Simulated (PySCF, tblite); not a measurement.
**C₅H₁₀BFO₂: geometry, infrared bands and NMR shifts**

Wanted: the infrared bands and NMR shifts of C₅H₁₀BFO₂ (`C=C(F)OBOC(C)C`), by calculation.

The runs use tblite 0.8.0 and PySCF 2.14.0, with density-fitted response routines of our own; the level of theory stands in each step. All values are computed, except where a source is named. Atoms are numbered from 0 throughout.

## 1. Starting geometry

19 atoms, charge 0, multiplicity 1; geometry from: force field or distance geometry start.

Bonds of the start (Å): C0–C1 1.33, C1–F2 1.37, C1–O3 1.39, O3–B4 1.50, B4–O5 1.48, O5–C6 1.42, C6–C7 1.53, C6–C8 1.53, C0–H9 1.08, C0–H10 1.07, B4–H11 1.18, C6–H12 1.13, C7–H13 1.12, C7–H14 1.10, C7–H15 1.11, C8–H16 1.11, C8–H17 1.11, C8–H18 1.11.

## 2. Geometry optimisation with GFN2-xTB

Job settings and geometry (Å):

```
{"job": {"kind": "relax", "xc": "GFN2-xTB", "basis": "xTB"}, "charge": 0, "multiplicity": 1}
C      3.956200     0.106600    -0.492700
C      2.977200    -0.131300     0.374900
F      3.262800    -0.068400     1.717600
O      1.703000    -0.454400    -0.079100
B      0.570300    -0.747900     0.859300
O     -0.760600    -1.086700     0.300600
C     -1.547300     0.082400     0.153900
C     -1.304300     0.721100    -1.214600
C     -3.012000    -0.325500     0.295500
H      3.745800     0.057000    -1.550600
H      4.940100     0.361900    -0.153200
H      0.725400    -0.730300     2.025200
H     -1.363000     0.847000     0.961300
H     -1.495800    -0.023600    -2.029100
H     -0.265800     1.081500    -1.299000
H     -1.984700     1.591100    -1.349200
H     -3.291400    -1.062000    -0.481500
H     -3.675200     0.563000     0.195500
H     -3.190500    -0.772100     1.299700
```

The run is started by

```
> OMP_NUM_THREADS=1 python probes_run.py task.json out
```

The driver reads the jobs from task.json and runs them one after another.

The program printed:

```text
step      E/eV     max force
  0    -814.37903    3.444
  1    -814.79801    2.094
  2    -814.99165    1.387
  3    -815.03102    0.806
  4    -815.06720    0.671
  5    -815.08409    0.625
  6    -815.11094    0.531
  7    -815.12092    0.201
  8    -815.12448    0.152
  9    -815.12940    0.203
 10    -815.13474    0.247
 11    -815.14076    0.270
 12    -815.14637    0.227
 13    -815.15217    0.214
 14    -815.15822    0.241
 15    -815.16365    0.185
 16    -815.16759    0.166
 17    -815.17094    0.157
 18    -815.17487    0.222
 19    -815.17937    0.201
 20    -815.18402    0.182
 21    -815.18888    0.191
 22    -815.19540    0.240
 23    -815.20709    0.363
 24    -815.22416    0.559
 25    -815.24893    0.561
 26    -815.30458    0.644
 27    -815.33928    1.014
 28    -815.39137    0.580
 29    -815.43101    0.547
 30    -815.45544    0.394
 31    -815.47524    0.299
 32    -815.48991    0.285
 33    -815.50941    0.319
 34    -815.52293    0.365
 35    -815.53724    0.346
 36    -815.55238    0.272
 37    -815.58231    0.309
 38    -815.59582    0.285
 39    -815.61382    0.315
 40    -815.62402    0.241
 41    -815.63281    0.189
 42    -815.63784    0.174
 43    -815.64187    0.148
 44    -815.64568    0.178
 45    -815.64950    0.149
 46    -815.65285    0.152
 47    -815.65583    0.147
 48    -815.65921    0.136
 49    -815.66319    0.150
 50    -815.66796    0.158
 51    -815.67290    0.154
 52    -815.67740    0.136
 53    -815.68107    0.126
 54    -815.68415    0.122
 55    -815.68728    0.121
 56    -815.69071    0.110
 57    -815.69409    0.131
 58    -815.69713    0.113
 59    -815.69977    0.104
 60    -815.70226    0.120
 61    -815.70483    0.109
 62    -815.70740    0.115
 63    -815.70985    0.117
 64    -815.71211    0.104
 65    -815.71405    0.103
 66    -815.71576    0.104
 67    -815.71734    0.112
 68    -815.71873    0.088
 69    -815.71951    0.054
 70    -815.71998    0.035
 71    -815.72027    0.034
 72    -815.72056    0.034
 73    -815.72088    0.039
 74    -815.72122    0.043
 75    -815.72155    0.045
 76    -815.72189    0.036
 77    -815.72226    0.040
 78    -815.72267    0.036
 79    -815.72310    0.049
 80    -815.72360    0.061
 81    -815.72424    0.059
 82    -815.72493    0.047
 83    -815.72547    0.046
 84    -815.72583    0.044
 85    -815.72621    0.054
 86    -815.72687    0.066
 87    -815.72801    0.075
 88    -815.72974    0.098
 89    -815.73171    0.103
 90    -815.73354    0.127
 91    -815.73551    0.138
 92    -815.73795    0.128
 93    -815.73975    0.179
 94    -815.74210    0.128
 95    -815.74365    0.063
 96    -815.74465    0.080
 97    -815.74580    0.094
 98    -815.74681    0.076
 99    -815.74797    0.071
100    -815.74898    0.062
101    -815.74998    0.090
102    -815.75103    0.094
103    -815.75199    0.094
104    -815.75326    0.101
105    -815.75455    0.077
106    -815.75567    0.106
107    -815.75693    0.059
108    -815.75767    0.068
109    -815.75824    0.066
110    -815.75891    0.072
111    -815.76100    0.133
112    -815.76343    0.113
113    -815.76065    0.391
114    -815.76712    0.176
115    -815.76834    0.109
116    -815.77046    0.130
117    -815.77214    0.100
118    -815.77530    0.067
119    -815.77599    0.075
120    -815.77656    0.066
121    -815.77724    0.064
122    -815.77797    0.065
123    -815.77924    0.072
124    -815.77994    0.064
125    -815.78095    0.067
126    -815.78211    0.088
127    -815.78370    0.077
128    -815.78554    0.107
129    -815.78685    0.141
130    -815.78440    0.242
131    -815.78978    0.088
132    -815.79105    0.084
133    -815.79540    0.157
134    -815.79665    0.111
135    -815.79835    0.108
136    -815.79901    0.064
137    -815.79947    0.053
138    -815.79973    0.023
139    -815.79989    0.026
140    -815.80003    0.022
141    -815.80016    0.021
142    -815.80027    0.024
143    -815.80037    0.026
144    -815.80048    0.030
145    -815.80060    0.031
146    -815.80076    0.028
147    -815.80095    0.024
148    -815.80118    0.029
149    -815.80145    0.039
150    -815.80177    0.053
151    -815.80218    0.062
152    -815.80247    0.082
153    -815.80306    0.040
154    -815.80361    0.039
155    -815.80417    0.044
156    -815.80454    0.046
157    -815.80492    0.036
158    -815.80517    0.035
159    -815.80524    0.059
160    -815.80546    0.022
161    -815.80558    0.022
162    -815.80576    0.034
163    -815.80584    0.023
164    -815.80591    0.015
165    -815.80598    0.020
166    -815.80601    0.020
167    -815.80605    0.017
168    -815.80608    0.024
169    -815.80612    0.025
170    -815.80617    0.023
171    -815.80622    0.016
172    -815.80626    0.013
173    -815.80628    0.013
174    -815.80630    0.012
175    -815.80631    0.013
176    -815.80633    0.012
177    -815.80634    0.011
178    -815.80635    0.009
```

Hardware: 1 thread of Intel Xeon at 2.70GHz, shared host.

Step by step: (not every step is listed)

```tsv
step	energy from step 0 (eV)	largest force (eV/Å)
0	0.0000	3.4442
1	-0.4190	2.0940
2	-0.6126	1.3870
3	-0.6520	0.8062
4	-0.6882	0.6710
5	-0.7051	0.6246
6	-0.7319	0.5311
7	-0.7419	0.2006
8	-0.7455	0.1517
24	-0.8451	0.5589
40	-1.2450	0.2410
56	-1.3117	0.1096
72	-1.3415	0.0341
88	-1.3507	0.0977
104	-1.3742	0.1012
120	-1.3975	0.0655
136	-1.4200	0.0644
152	-1.4234	0.0825
168	-1.4271	0.0237
173	-1.4273	0.0126
174	-1.4273	0.0121
175	-1.4273	0.0129
176	-1.4273	0.0121
177	-1.4273	0.0114
178	-1.4273	0.0090
```

Close pairs (by a distance rule), those that changed most:

```tsv
bond	before (Å)	after (Å)	change (Å)
B4–O5	1.483	1.327	-0.155
O3–B4	1.500	1.382	-0.118
C1–O3	1.391	1.323	-0.068
C7–H13	1.120	1.087	-0.033
C6–H12	1.127	1.099	-0.029
C8–H18	1.113	1.087	-0.027
C8–H17	1.113	1.087	-0.027
C7–H15	1.113	1.087	-0.026
```

The final coordinates are the input of the step that follows.

## 3. Harmonic vibrations with GFN2-xTB

Job settings and geometry (Å):

```
{"job": {"kind": "ir", "xc": "GFN2-xTB", "basis": "xTB"}, "charge": 0, "multiplicity": 1}
C      3.504038     0.950823     0.021979
C      2.743796    -0.071867     0.374876
F      3.323123    -1.218319     0.807467
O      1.421838    -0.099029     0.331877
B      0.580057    -1.073039     0.834034
O     -0.730826    -0.936397     0.677840
C     -1.352977     0.149331    -0.006236
C     -1.268635    -0.072819    -1.514482
C     -2.800254     0.229435     0.469239
H      3.061536     1.864146    -0.321840
H      4.571846     0.877305     0.076568
H      0.959080    -2.018287     1.413881
H     -0.823906     1.077054     0.251048
H     -1.764140    -1.004161    -1.778362
H     -0.227824    -0.130172    -1.822575
H     -1.748872     0.747796    -2.040447
H     -3.319758    -0.693037     0.223513
H     -3.305278     1.063317    -0.010497
H     -2.832649     0.367169     1.546562
```

The program printed:

```text
mode    cm-1     km/mol
  1      25.4      0.67
  2      34.1      0.04
  3      85.8      0.33
  4     119.4      0.03
  5     177.6      0.07
  6     187.7      1.87
  7     213.3      0.36
  8     247.1      1.90
  9     320.1      1.88
 10     365.5      2.44
 11     411.6      3.93
 12     486.4      9.94
 13     515.5      2.39
 14     581.9     20.26
 15     601.1     17.64
 16     702.9      0.56
 17     776.1     96.20
 18     817.8      2.08
 19     819.5     46.51
 20     880.2     24.30
 21     915.5     52.16
 22     938.8      3.23
 23     943.9      4.25
 24     971.6      1.47
 25    1061.5     27.35
 26    1090.5    151.94
 27    1146.3     35.01
 28    1158.8    111.49
 29    1174.2     31.89
 30    1229.6    542.48
 31    1295.9    487.57
 32    1314.3    101.47
 33    1317.7    123.01
 34    1359.7     21.83
 35    1392.0      8.70
 36    1404.4      3.28
 37    1473.1      1.09
 38    1482.6      2.12
 39    1486.2      0.71
 40    1497.4      6.29
 41    1730.8    274.36
 42    2627.0    127.49
 43    2882.2     43.80
 44    3040.1      8.65
 45    3043.6      5.03
 46    3046.9     14.04
 47    3048.9     40.01
 48    3049.1     50.81
 49    3052.2     26.35
 50    3157.1      1.30
 51    3201.4      7.96
```

Which atoms move in the most intense modes:

```tsv
cm⁻¹	km/mol	atoms
1090	151.9	O3 20 %, B4 20 %
1159	111.5	C6 31 %, H12 12 %
1230	542.5	C1 48 %, O3 31 %, H9 10 %
1296	487.6	B4 34 %, H12 27 %, O5 25 %
1314	101.5	H12 52 %, C6 22 %
1318	123.0	H12 53 %, B4 18 %, O5 10 %
1731	274.4	C1 58 %, C0 36 %
2627	127.5	H11 92 %
```

## 4. Shielding tensors: PBE0/pcSseg-1

Settings changed since step 3:

```diff
@@ -1,2 +1,2 @@
-{"job": {"kind": "ir", "xc": "GFN2-xTB", "basis": "xTB"}, "charge": 0, "multiplicity": 1}
+{"job": {"kind": "nmr", "xc": "PBE0", "basis": "pcSseg-1"}, "charge": 0, "multiplicity": 1}
 C      3.504038     0.950823     0.021979
```

Method: GIAO PBE0/pcSseg-1 NMR shielding, non-relativistic, gas phase.

The program printed:

```text
coarse grid: 15976 points
cycle   1  E = -470.9472843669  dE =  1.259e+00  |g| = 9.158e-01  |ddm| = 3.698e+00
cycle   2  E = -470.7929576656  dE =  1.543e-01  |g| = 1.302e+00  |ddm| = 1.287e+00
cycle   3  E = -471.0995152353  dE = -3.066e-01  |g| = 1.534e-01  |ddm| = 8.309e-01
cycle   4  E = -471.1037431710  dE = -4.228e-03  |g| = 5.737e-02  |ddm| = 1.305e-01
cycle   5  E = -471.1042721390  dE = -5.290e-04  |g| = 1.701e-02  |ddm| = 3.832e-02
cycle   6  E = -471.1043242294  dE = -5.209e-05  |g| = 3.992e-03  |ddm| = 1.116e-02
cycle   7  E = -471.1043271779  dE = -2.948e-06  |g| = 1.152e-03  |ddm| = 3.289e-03
final grid: 154992 points
cycle   8  E = -471.1838092441  dE = -4.893e-05  |g| = 1.325e-02  |ddm| = 2.891e-02
cycle   9  E = -471.1837771535  dE =  3.209e-05  |g| = 1.896e-02  |ddm| = 1.832e-02
cycle  10  E = -471.1838427784  dE = -6.562e-05  |g| = 1.561e-03  |ddm| = 1.127e-02
cycle  11  E = -471.1838433190  dE = -5.406e-07  |g| = 3.122e-04  |ddm| = 1.452e-03
cycle  12  E = -471.1838433370  dE = -1.803e-08  |g| = 1.150e-04  |ddm| = 2.730e-04
cycle  13  E = -471.1838433394  dE = -2.424e-09  |g| = 3.613e-05  |ddm| = 8.683e-05
cycle  14  E = -471.1838433397  dE = -2.343e-10  |g| = 9.451e-06  |ddm| = 2.607e-05
converged SCF energy = -471.1838433397

GIAO shielding tensors (ppm)
atom      isotropic    diamagn.    paramagn.     s11        s22        s33       span
  0 C      115.851     254.139    -138.287     47.611    136.334    163.609    115.998
  1 C       17.180     248.488    -231.308    -86.258     56.304     81.496    167.754
  2 F      248.793     474.523    -225.729    169.801    258.685    317.894    148.093
  3 O      134.922     404.415    -269.493     28.554    139.070    237.142    208.588
  4 B       79.273     199.625    -120.351     58.256     83.454     96.110     37.854
  5 O      157.487     396.330    -238.843     28.482    160.864    283.115    254.633
  6 C      117.034     245.019    -127.985     85.013    109.827    156.262     71.249
  7 C      160.126     250.604     -90.478    140.141    154.218    186.018     45.876
  8 C      161.131     246.515     -85.384    143.837    153.131    186.425     42.588
  9 H       27.895      32.347      -4.452     25.127     27.023     31.535      6.408
 10 H       27.798      26.761       1.038     25.143     26.499     31.753      6.610
 11 H       27.249      31.869      -4.620     23.157     28.389     30.201      7.045
 12 H       27.022      34.499      -7.476     23.664     28.193     29.210      5.547
 13 H       30.521      31.374      -0.853     27.721     28.635     35.206      7.486
 14 H       30.037      33.514      -3.477     25.052     30.090     34.969      9.918
 15 H       30.688      31.235      -0.547     26.667     28.299     37.097     10.430
 16 H       30.329      29.295       1.034     27.241     28.616     35.129      7.888
 17 H       30.716      28.937       1.779     26.636     28.477     37.034     10.398
 18 H       30.159      29.437       0.721     26.069     27.925     36.482     10.413
```

Wall time 84 s (1 thread of Intel Xeon at 2.70GHz, shared host); peak memory 0.9 GiB.

Shifts follow as δ = σ(reference) − σ, with reference shieldings (ppm) from runs at the same level and on the same kind of geometry: 1H TMS 31.72, 13C TMS 186.9, 19F CFCl3 170.9, 17O H2O 336.1, 11B BF3·OEt2 100.1. The references are single molecules in the gas phase, so shifts against H2O, NH3, PH3, H3PO4 or CFCl3 are not on the usual liquid scales and can be off by tens of ppm. Atoms listed in one row are averaged.

```tsv
atoms	environment	σ (ppm)	δ (ppm)	δ scaled to CDCl3
C1	alkene carbon bearing oxygen	17.2	169.7	163.8
C0	β carbon of an enol-ether or enamine type C=C	115.9	71.1	67.5
C6	sp3 CH bonded to O	117.0	69.9	66.3
C7, C8	methyl carbon	160.6	26.3	23.8
H12	hydrogen on an sp3 CH bonded to O	27.02	4.69	4.53
H11	hydrogen on a boron bonded to 2 O	27.25	4.47	–
H10	hydrogen on a β carbon of an enol-ether or enamine type C=C	27.80	3.92	3.80
H9	hydrogen on a β carbon of an enol-ether or enamine type C=C	27.89	3.82	3.71
H13, H14, H15, H16, H17, H18	hydrogen on a methyl carbon	30.41	1.31	1.34
F2	vinylic fluorine	248.8	-77.8	–
O3	oxygen bonded to C, B	134.9	201.2	–
O5	oxygen bonded to C, B	157.5	178.6	–
B4	boron bonded to 2 O, H	79.3	20.8	–
```

The scaled column applies a straight-line fit of computed shieldings to shifts measured in CDCl3, and one for carbons that bear F (root-mean-square error 0.16 ppm for H, 1.9 ppm for C).

Charges from the same density, by scheme (e):

```tsv
atoms	Mulliken	IAO	Hirshfeld	ESP fit
C0	-0.23	-0.44	-0.17	-0.76
C1	0.45	0.48	0.17	0.51
F2	-0.28	-0.27	-0.08	-0.20
O3	-0.49	-0.36	-0.13	-0.36
B4	0.45	0.37	0.22	0.65
O5	-0.47	-0.38	-0.16	-0.58
C6	-0.07	0.10	0.06	0.70
C7, C8	-0.22	-0.43	-0.12	-0.64
```

Mayer bond orders: C0–C1 1.86, C1–F2 0.95, C1–O3 1.03, O3–B4 0.99, B4–O5 1.28, O5–C6 0.81, C6–C7 1.04, C6–C8 1.04.

Orbitals, density, ELF and potential are computed afterwards from the orbital file.

Frontier orbitals at PBE0/pcSseg-1, with the share of their density that lies nearest to each atom:

```tsv
orbital	energy (eV)	lies on
HOMO	-7.14	C0 40 %; C1 23 %; O3 12 %
LUMO	0.12	B4 32 %; C1 16 %; C0 12 %
```

ELF in a plane through or near 5 of the atoms.

Values, 10 rows by 14 columns:
```
0.00 0.00 0.00 0.00 0.00 0.00 0.00 0.00 0.00 0.00 0.00 0.00 0.00 0.00
0.00 0.00 0.00 0.00 0.00 0.00 0.05 0.00 0.00 0.00 0.00 0.00 0.00 0.00
0.00 0.00 0.00 0.00 0.01 0.81 0.98 0.02 0.04 0.00 0.00 0.00 0.00 0.00
0.00 0.00 0.00 0.51 0.61 0.15 0.67 0.56 0.77 0.02 0.45 0.02 0.00 0.00
0.00 0.00 0.00 0.15 0.52 0.74 0.69 0.71 0.60 0.55 1.00 0.36 0.00 0.00
0.00 0.01 0.98 0.61 0.86 0.70 0.77 0.11 0.39 0.41 0.38 0.03 0.00 0.00
0.00 0.00 0.92 0.65 0.63 0.02 0.02 0.07 0.48 0.18 0.04 0.00 0.00 0.00
0.00 0.00 0.01 0.11 0.19 0.01 0.00 0.03 0.91 0.98 0.00 0.00 0.00 0.00
0.00 0.00 0.00 0.00 0.00 0.00 0.00 0.00 0.06 0.04 0.00 0.00 0.00 0.00
0.00 0.00 0.00 0.00 0.00 0.00 0.00 0.00 0.00 0.00 0.00 0.00 0.00 0.00
```
The map spans 14.4 Å across and 9.9 Å up, centred on the molecule. Atoms in the plane (x, y in Å): C1 (-2.8, 0.2), O3 (-1.4, 0.3), O5 (0.7, 1.2), C6 (1.3, 0.0), H16 (3.3, 0.8).

log10 of the density (e/Å³) in the same plane.

Ten even steps from '0' (-4.0) to '9' (1.5):
```
0000000000000000000000000000
0000000000011000000000000000
0000000001122210000000000000
0000000012334322100000000000
0000002223455433321110000000
0000024554566555543332100000
0000235665566667654443210000
0000246776667789755665320000
0002345777787678766775320000
0013455798897667777775320000
0014566777776557876654320000
0024667776565456765554210000
0013556665443445665443200000
0002345554322345665432000000
0001233443211234555321000000
0000112222100123443210000000
0000001110000012222100000000
0000000000000000000000000000
0000000000000000000000000000
0000000000000000000000000000
```
The map spans 14.4 Å across and 9.9 Å up, centred on the molecule. Atoms in the plane (x, y in Å): C1 (-2.8, 0.2), O3 (-1.4, 0.3), O5 (0.7, 1.2), C6 (1.3, 0.0), H16 (3.3, 0.8).

On the surface of density 0.002 e/bohr³ the electrostatic potential runs from -1.04 V near O5 to 0.95 V near B4.

## 5. Results

| quantity | value |
| --- | --- |
| strongest single infrared mode (GFN2-xTB) | 1230 cm⁻¹, 542 km/mol |
| zero-point energy (GFN2-xTB) | 92.8 kcal/mol |
| 13C shifts against TMS (PBE0/pcSseg-1, means over atoms taken as alike) | 169.7, 71.1, 69.9, 26.3 ppm |
| 1H shifts against TMS (PBE0/pcSseg-1, means over atoms taken as alike) | 4.69, 4.47, 3.92, 3.82, 1.31 ppm |
| 19F shifts against CFCl3 (PBE0/pcSseg-1) | -77.8 ppm |
| 17O shifts against H2O (PBE0/pcSseg-1) | 201.2, 178.6 ppm |
| 11B shifts against BF3·OEt2 (PBE0/pcSseg-1) | 20.8 ppm |
| surface potential, least and greatest | -1.04 V and 0.95 V |

In words: Over 178 steps the energy fell by 1.427 eV; of the close pairs, B4–O5 changed most, 1.483 to 1.327 Å. No mode is imaginary among the 51: a minimum at this level. The strongest single mode, at 1230 cm⁻¹, moves mainly C1 and O3. Unscaled tight-binding wavenumbers are off by several per cent, some by more. Its intensities can rank the bands wrongly. C1 (alkene carbon bearing oxygen) lies farthest downfield among carbon, at 169.7 ppm; an sp2 carbon further deshielded by the attached heteroatom. H12 (hydrogen on an sp3 CH bonded to O) lies farthest downfield among hydrogen, at 4.69 ppm; its carbon carries O, hence the downfield position. At PBE0/pcSseg-1: Shielding is most anisotropic at O5 (span 255 ppm, paramagnetic term -239 ppm).
